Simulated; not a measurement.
# Zn2CdH6: what a guessed cell relaxes into, part 4 of 4

Where does this trial cell of Zn2CdH6 go when cell and atoms are let free?

DFT PBE, scalar-relativistic, plane waves, PAW.

## Step 5: Changed: occupations.method fermi_dirac, occupations.width 0.15

File input.yaml:

```yaml
crystal:
  lattice:
    - [0.0, 3.4049389345, 3.4049389345]
    - [3.4049389345, 0.0, 3.4049389345]
    - [3.4049389345, 3.4049389345, 0.0]
  atoms:
    - { symbol: Zn, position: [0.25, 0.25, 0.25] }
    - { symbol: Zn, position: [0.75, 0.75, 0.75] }
    - { symbol: Cd, position: [0.0, 0.0, 0.0] }
    - { symbol: H, position: [0.7087640409, 0.2912359591, 0.2912359591] }
    - { symbol: H, position: [0.2912359591, 0.7087640409, 0.2912359591] }
    - { symbol: H, position: [0.2912359591, 0.7087640409, 0.7087640409] }
    - { symbol: H, position: [0.7087640409, 0.2912359591, 0.7087640409] }
    - { symbol: H, position: [0.2912359591, 0.2912359591, 0.7087640409] }
    - { symbol: H, position: [0.7087640409, 0.7087640409, 0.2912359591] }
basis:
  ecutwfc: 420
kpoints:
  mp_grid: { grid: [10, 10, 10] }
hamiltonian:
  xc: pbe
scf:
  occupations: { method: fermi_dirac, width: 0.15 }
output:
  forces: true
  eigenvalues: true
  stress: true
```

Command:

```console
$ dft run input.yaml --threads 1 --pin off --max-ram 2048MiB --backend cpu --events-out ev --progress --plain --runs-dir out
```

Output (excerpt; [...] marks lines left out):

```text
Warning: RAYON_NUM_THREADS=1 ignored (pool sized by the plan → 1); use --threads N
band count auto-derived: 35 (N_el = 50.0; filled up to band 25; 34 by the electrons, moments and atoms)
[...]
Pseudopotentials: kind: paw
Pseudopotential: Zn, paw, valence charge 12, recommended cutoff 420 eV (normal), Zn.paw
Pseudopotential: Cd, paw, valence charge 20, recommended cutoff 420 eV (normal), Cd.paw
[...]
  atom   5  H      0.00000000    -0.01814987    -0.00000000
  atom   6  H      0.01814987     0.00000000    -0.00000000
  atom   7  H     -0.00000000     0.01814987     0.00000000
  atom   8  H      0.00000000     0.00000000    -0.01814987
[...]
--- Stress (GPa, compression-positive) ---
        0.118902      -0.000000       0.000000
        0.000000       0.118902       0.000000
        0.000000       0.000000       0.118902
  P = ⅓ Tr σ = 0.1189 GPa (1.189 kbar)
--- Band table (eV; the first three rows and the last of 47) ---
[...]
```

It took 14 s on 1 thread of Arm Neoverse N1, shared host; peak memory 0.41 GiB.

```csv
run,ending,energy change,pressure (GPa),gap (eV),force (eV/Å),cycles,time
step 4,converged,0,0.0,0.00,0.00,-,57 s
variant,converged,-0.6 meV/atom (σ→0),0.1,0.00,0.02,8,14 s
```

Changing the smearing moves the energy by -0.6 meV/atom (σ→0 values).

## Step 6: What came out

The summary covers parts 1 to 4. Changes of volume or cell count from the first structure of part 1.

| quantity | value |
| --- | --- |
| symmetry at the end (tolerance 0.05 Å) | space group Fm-3m (No. 225) |
| conventional cell | a = 6.810 Å, b = 6.810 Å, c = 6.810 Å, α = 90.00°, β = 90.00°, γ = 90.00° |
| volume | 8.77 Å³/atom |
| energy over the elements (uncorrected; H, N, O, F and Cl as molecules) | +0.80 eV/atom |
| gap on the mesh | none (metal) |

**Reading.** The space group Fm-3m (No. 225) is kept, and the volume per atom shrinks by 13.5 % from the first guess. With a positive formation energy it can't be a ground state. No finished test with a distortion of lower symmetry is shown, so the end may be a saddle point.
